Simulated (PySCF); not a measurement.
# NbCl₄ radical: EPR parameters

What do calculations give for the EPR parameters of NbCl₄ radical (`[Cl][Nb]([Cl])([Cl])[Cl]`)?

Computed with PySCF 2.14.0 and routines of our own; the level stands in each step. Atoms count from 0.

## (1) The starting structure

5 atoms, charge 0, multiplicity 2; geometry from: GFN2-xTB.

## (2) Relaxing the molecule at PBE0-D3(BJ)/def2-SVP

What the job is given:

```
{"job": {"xc": "PBE0", "basis": "def2-SVP", "d3": "d3bj", "grid": 1, "maxiter": 30, "shake": 0.03, "kind": "geom"}, "charge": 0, "multiplicity": 2}
Nb     0.061760    -0.076110     0.013780
Cl     0.243060    -0.452470     2.165860
Cl     2.070730     0.432050    -0.519180
Cl    -0.847230     1.634080    -1.209800
Cl    -1.453480    -1.648020    -0.512790
```

Command:

```console
$ OMP_NUM_THREADS=1 python heavy_run.py task.json out
```

This one command runs all jobs of the session in turn.

Standard output:

```text
step   0  E = -1896.81257014  max force = 0.061843
step   1  E = -1896.82690278  max force = 0.009507
step   2  E = -1896.82897411  max force = 0.002706
step   3  E = -1896.83026014  max force = 0.005470
step   4  E = -1896.83059458  max force = 0.002533
step   5  E = -1896.83074349  max force = 0.000914
step   6  E = -1896.83076248  max force = 0.002504
step   7  E = -1896.83078717  max force = 0.001630
step   8  E = -1896.83080167  max force = 0.000460
step   9  E = -1896.83080511  max force = 0.000278
optimisation converged
```

Wall time 2 min (1 thread of Arm Neoverse V2, shared host); peak memory 0.47 GiB.

The steps of the relaxation:

| step | energy from step 0 (eV) | largest force component (eV/Å) |
| --- | --- | --- |
| 0 | 0.0000 | 3.1801 |
| 1 | -0.3900 | 0.4889 |
| 2 | -0.4464 | 0.1391 |
| 3 | -0.4814 | 0.2813 |
| 4 | -0.4905 | 0.1303 |
| 5 | -0.4945 | 0.0470 |
| 6 | -0.4950 | 0.1288 |
| 7 | -0.4957 | 0.0838 |
| 8 | -0.4961 | 0.0237 |
| 9 | -0.4962 | 0.0143 |

Close pairs (by a distance rule), those that changed most:

| bond | before (Å) | after (Å) | change (Å) |
| --- | --- | --- | --- |
| Nb0–Cl2 | 2.140 | 2.274 | +0.135 |
| Nb0–Cl1 | 2.192 | 2.277 | +0.085 |
| Nb0–Cl4 | 2.246 | 2.276 | +0.030 |
| Nb0–Cl3 | 2.291 | 2.273 | -0.018 |

The end geometry stands in the next job.

| at the end point | value |
| --- | --- |
| point group (found at 0.08 Å tolerance) | D2d |
| rotational constants (GHz, main isotopes) | 1.120, 1.112, 0.932 |
| dipole moment (D) | 0.04 |
| ⟨S²⟩ | 0.754 |

## (3) EPR parameters: PBE0/pcH-1 Nb:dyall-v2z Cl:us-pcH-1, spin–orbit

What the job is given:

```
{"job": {"kind": "hepr", "xc": "PBE0", "basis": {"default": "pcH-1", "Nb": "dyall-v2z", "Cl": "us-pcH-1"}, "rel": "so"}, "charge": 0, "multiplicity": 2}
Nb     0.014601    -0.023496    -0.002827
Cl     0.184901    -0.176238     2.262801
Cl     2.164542     0.009559    -0.744313
Cl    -0.931212     1.810310    -0.956765
Cl    -1.357992    -1.730604    -0.621026
```

Level: PBE0/pcH-1 Nb:dyall-v2z Cl:us-pcH-1 EPR parameters from three collinear SCF solutions, X2C with spin-orbit coupling, screened-nuclear two-electron part, Gaussian nuclei, gas phase.

Standard output:

```text
spin-free SCF
start: lowest of 5 solutions in x2c-SVPall, at 0.0000 0.0000 0.0000 0.0000 0.0000 Eh above it
final grid: 61392 points
cycle   1  E = -5665.3682599863  dE = -7.703e-01  |g| = 1.216e+00  |ddm| = 6.739e-01
cycle   2  E = -5665.3673466658  dE =  9.133e-04  |g| = 9.783e-02  |ddm| = 8.277e-02
cycle   3  E = -5665.3572352100  dE =  1.011e-02  |g| = 1.770e-01  |ddm| = 1.723e-01
cycle   4  E = -5665.3681392983  dE = -1.090e-02  |g| = 4.670e-02  |ddm| = 1.565e-01
cycle   5  E = -5665.3691960599  dE = -1.057e-03  |g| = 1.363e-03  |ddm| = 3.655e-02
cycle   6  E = -5665.3691967466  dE = -6.867e-07  |g| = 4.060e-04  |ddm| = 9.671e-04
cycle   7  E = -5665.3691968173  dE = -7.071e-08  |g| = 9.734e-05  |ddm| = 3.613e-04
cycle   8  E = -5665.3691968220  dE = -4.720e-09  |g| = 2.733e-05  |ddm| = 9.740e-05
converged SCF energy = -5665.3691968220
two-component SCF, magnetisation along principal axis 1
cycle   1  E = -5665.1812272084  dE = -5.665e+03  |FDS-SDF| = 4.401e+01
cycle   2  E = -5665.5940075768  dE = -4.128e-01  |FDS-SDF| = 1.655e-01
cycle   3  E = -5665.5942478550  dE = -2.403e-04  |FDS-SDF| = 6.301e-03
cycle   4  E = -5665.5942777702  dE = -2.992e-05  |FDS-SDF| = 4.183e-03
cycle   5  E = -5665.5942883958  dE = -1.063e-05  |FDS-SDF| = 2.915e-03
cycle   6  E = -5665.5943001482  dE = -1.175e-05  |FDS-SDF| = 2.040e-03
cycle   7  E = -5665.5943119767  dE = -1.183e-05  |FDS-SDF| = 1.002e-03
cycle   8  E = -5665.5943181824  dE = -6.206e-06  |FDS-SDF| = 3.632e-04
cycle   9  E = -5665.5943189040  dE = -7.216e-07  |FDS-SDF| = 1.142e-04
cycle  10  E = -5665.5943189252  dE = -2.120e-08  |FDS-SDF| = 6.647e-05
converged, E = -5665.5943189252
two-component SCF, magnetisation along principal axis 2
cycle   1  E = -5665.1812272084  dE = -5.665e+03  |FDS-SDF| = 4.401e+01
cycle   2  E = -5665.5940075767  dE = -4.128e-01  |FDS-SDF| = 1.655e-01
cycle   3  E = -5665.5942478269  dE = -2.403e-04  |FDS-SDF| = 6.301e-03
cycle   4  E = -5665.5942777074  dE = -2.988e-05  |FDS-SDF| = 4.182e-03
cycle   5  E = -5665.5942883117  dE = -1.060e-05  |FDS-SDF| = 2.914e-03
cycle   6  E = -5665.5943000335  dE = -1.172e-05  |FDS-SDF| = 2.038e-03
cycle   7  E = -5665.5943118139  dE = -1.178e-05  |FDS-SDF| = 9.998e-04
cycle   8  E = -5665.5943179716  dE = -6.158e-06  |FDS-SDF| = 3.609e-04
cycle   9  E = -5665.5943186790  dE = -7.074e-07  |FDS-SDF| = 1.111e-04
cycle  10  E = -5665.5943186973  dE = -1.828e-08  |FDS-SDF| = 6.198e-05
converged, E = -5665.5943186973
two-component SCF, magnetisation along principal axis 3
cycle   1  E = -5665.1812272084  dE = -5.665e+03  |FDS-SDF| = 4.401e+01
cycle   2  E = -5665.5940076481  dE = -4.128e-01  |FDS-SDF| = 1.655e-01
cycle   3  E = -5665.5942468025  dE = -2.392e-04  |FDS-SDF| = 6.279e-03
cycle   4  E = -5665.5942753003  dE = -2.850e-05  |FDS-SDF| = 4.148e-03
cycle   5  E = -5665.5942850960  dE = -9.796e-06  |FDS-SDF| = 2.865e-03
cycle   6  E = -5665.5942956913  dE = -1.060e-05  |FDS-SDF| = 1.974e-03
cycle   7  E = -5665.5943058026  dE = -1.011e-05  |FDS-SDF| = 9.262e-04
cycle   8  E = -5665.5943106385  dE = -4.836e-06  |FDS-SDF| = 3.254e-04
cycle   9  E = -5665.5943111557  dE = -5.172e-07  |FDS-SDF| = 9.402e-05
cycle  10  E = -5665.5943111648  dE = -9.084e-09  |FDS-SDF| = 4.423e-05
converged, E = -5665.5943111648

g tensor 1.86250 1.86729 1.98182   isotropic 1.90387

Hyperfine (MHz)
atom isotope      a_iso        A1        A2        A3
  0   93Nb     -288.28    -419.12    -408.94     -36.79
  1   35Cl        0.95     -11.66      -3.79      18.29
  2   35Cl        0.91     -12.19      -3.99      18.90
  3   35Cl        0.89     -12.05      -3.94      18.66
  4   35Cl        0.93     -12.11      -3.94      18.82

Field gradients (au) and densities at the nuclei (bohr^-3)
atom        Vxx        Vyy        Vzz        centre      nuclear mean
  0 Nb     0.3855     0.4026    -0.7882      81084.446      79900.464
  1 Cl    -0.1608    -0.7521     0.9129       3552.118       3548.040
  2 Cl    -0.1620    -0.7602     0.9222       3552.119       3548.041
  3 Cl    -0.1628    -0.7555     0.9182       3552.120       3548.042
  4 Cl    -0.1632    -0.7607     0.9240       3552.119       3548.041
without picture change
  0 Nb                          -0.7401                    155501.672
```

Run time: 6.1 min. Hardware: 1 thread of Arm Neoverse V2, shared host; peak memory 1.3 GiB.

Key values:

| quantity | value |
| --- | --- |
| g(iso) | 1.9039 |

Mulliken spin populations:

| atom | value (e) |
| --- | --- |
| Nb0 | 0.95 |
| Cl1 | 0.01 |
| Cl2 | 0.01 |
| Cl3 | 0.01 |
| Cl4 | 0.01 |

## (4) EPR parameters: PBE0/pcH-1 Nb:dyall-v2z Cl:us-pcH-1, spin-free

What the job is given:

```
{"job": {"kind": "hepr", "xc": "PBE0", "basis": {"default": "pcH-1", "Nb": "dyall-v2z", "Cl": "us-pcH-1"}, "rel": "sf"}, "charge": 0, "multiplicity": 2}
Nb     0.014601    -0.023496    -0.002827
Cl     0.184901    -0.176238     2.262801
Cl     2.164542     0.009559    -0.744313
Cl    -0.931212     1.810310    -0.956765
Cl    -1.357992    -1.730604    -0.621026
```

Method: PBE0/pcH-1 Nb:dyall-v2z Cl:us-pcH-1 EPR parameters from three collinear SCF solutions, X2C without spin-orbit coupling, Gaussian nuclei, gas phase.

Standard output:

```text
spin-free SCF
start: lowest of 5 solutions in x2c-SVPall, at 0.0000 0.0000 0.0000 0.0000 0.0000 Eh above it
final grid: 61392 points
cycle   1  E = -5665.3682599863  dE = -7.703e-01  |g| = 1.216e+00  |ddm| = 6.739e-01
cycle   2  E = -5665.3673466658  dE =  9.133e-04  |g| = 9.783e-02  |ddm| = 8.277e-02
cycle   3  E = -5665.3572352100  dE =  1.011e-02  |g| = 1.770e-01  |ddm| = 1.723e-01
cycle   4  E = -5665.3681392983  dE = -1.090e-02  |g| = 4.670e-02  |ddm| = 1.565e-01
cycle   5  E = -5665.3691960599  dE = -1.057e-03  |g| = 1.363e-03  |ddm| = 3.655e-02
cycle   6  E = -5665.3691967466  dE = -6.867e-07  |g| = 4.060e-04  |ddm| = 9.671e-04
cycle   7  E = -5665.3691968173  dE = -7.071e-08  |g| = 9.734e-05  |ddm| = 3.613e-04
cycle   8  E = -5665.3691968220  dE = -4.720e-09  |g| = 2.733e-05  |ddm| = 9.740e-05
converged SCF energy = -5665.3691968220
two-component SCF, magnetisation along principal axis 1
cycle   1  E = -5665.3691968205  dE = -5.665e+03  |FDS-SDF| = 3.864e-05
cycle   2  E = -5665.3691968199  dE =  6.330e-10  |FDS-SDF| = 6.865e-05
converged, E = -5665.3691968199
two-component SCF, magnetisation along principal axis 2
cycle   1  E = -5665.3691968206  dE = -5.665e+03  |FDS-SDF| = 3.864e-05
cycle   2  E = -5665.3691968200  dE =  6.421e-10  |FDS-SDF| = 6.865e-05
converged, E = -5665.3691968200
two-component SCF, magnetisation along principal axis 3
cycle   1  E = -5665.3691968206  dE = -5.665e+03  |FDS-SDF| = 3.864e-05
cycle   2  E = -5665.3691968200  dE =  5.548e-10  |FDS-SDF| = 6.865e-05
converged, E = -5665.3691968200

g tensor 2.00230 2.00253 2.00254   isotropic 2.00246

Hyperfine (MHz)
atom isotope      a_iso        A1        A2        A3
  0   93Nb     -219.95    -309.75    -303.11     -47.00
  1   35Cl        0.16     -10.55      -8.56      19.60
  2   35Cl        0.18     -10.83      -8.81      20.18
  3   35Cl        0.18     -10.64      -8.68      19.88
  4   35Cl        0.19     -10.79      -8.76      20.12

Field gradients (au) and densities at the nuclei (bohr^-3)
atom        Vxx        Vyy        Vzz        centre      nuclear mean
  0 Nb     0.3865     0.4033    -0.7899      81068.533      79884.534
  1 Cl    -0.1602    -0.7531     0.9133       3552.131       3548.053
  2 Cl    -0.1613    -0.7613     0.9226       3552.132       3548.055
  3 Cl    -0.1620    -0.7566     0.9186       3552.133       3548.055
  4 Cl    -0.1625    -0.7618     0.9243       3552.132       3548.054
without picture change
  0 Nb                          -0.7436                    155504.002
```

Run time: 2.5 min. Hardware: 1 thread of Arm Neoverse V2, shared host; peak memory 1.2 GiB.

Key values:

| quantity | value |
| --- | --- |
| g(iso) | 2.0025 |

## (5) Outcome

| quantity | value |
| --- | --- |
| point group | D2d |
| rotational constants (main isotopes) | 1.12, 1.11, 0.93 GHz |
| g(iso) (step 3, PBE0/pcH-1 Nb:dyall-v2z Cl:us-pcH-1, spin–orbit) | 1.9039 |
| a(iso) (step 3, PBE0/pcH-1 Nb:dyall-v2z Cl:us-pcH-1, spin–orbit) | 93Nb Nb0 -288.3, 35Cl Cl1 0.9, 35Cl Cl4 0.9 MHz |
| g(iso) (step 4, PBE0/pcH-1 Nb:dyall-v2z Cl:us-pcH-1, spin-free) | 2.0025 |
| a(iso) (step 4, PBE0/pcH-1 Nb:dyall-v2z Cl:us-pcH-1, spin-free) | 93Nb Nb0 -219.9, 35Cl Cl4 0.2, 35Cl Cl2 0.2 MHz |

**Reading.** The start was shaken at random, so part of the energy gained undoes that. The optimisation took 9 steps and gained 0.496 eV; among the close pairs (by a distance rule), Nb0–Cl2 changed most, from 2.140 to 2.274 Å. No frequency check was run at this level, so the end point may be a saddle. Without spin-orbit coupling g stays near the free electron's, so those rows hold no g shift.
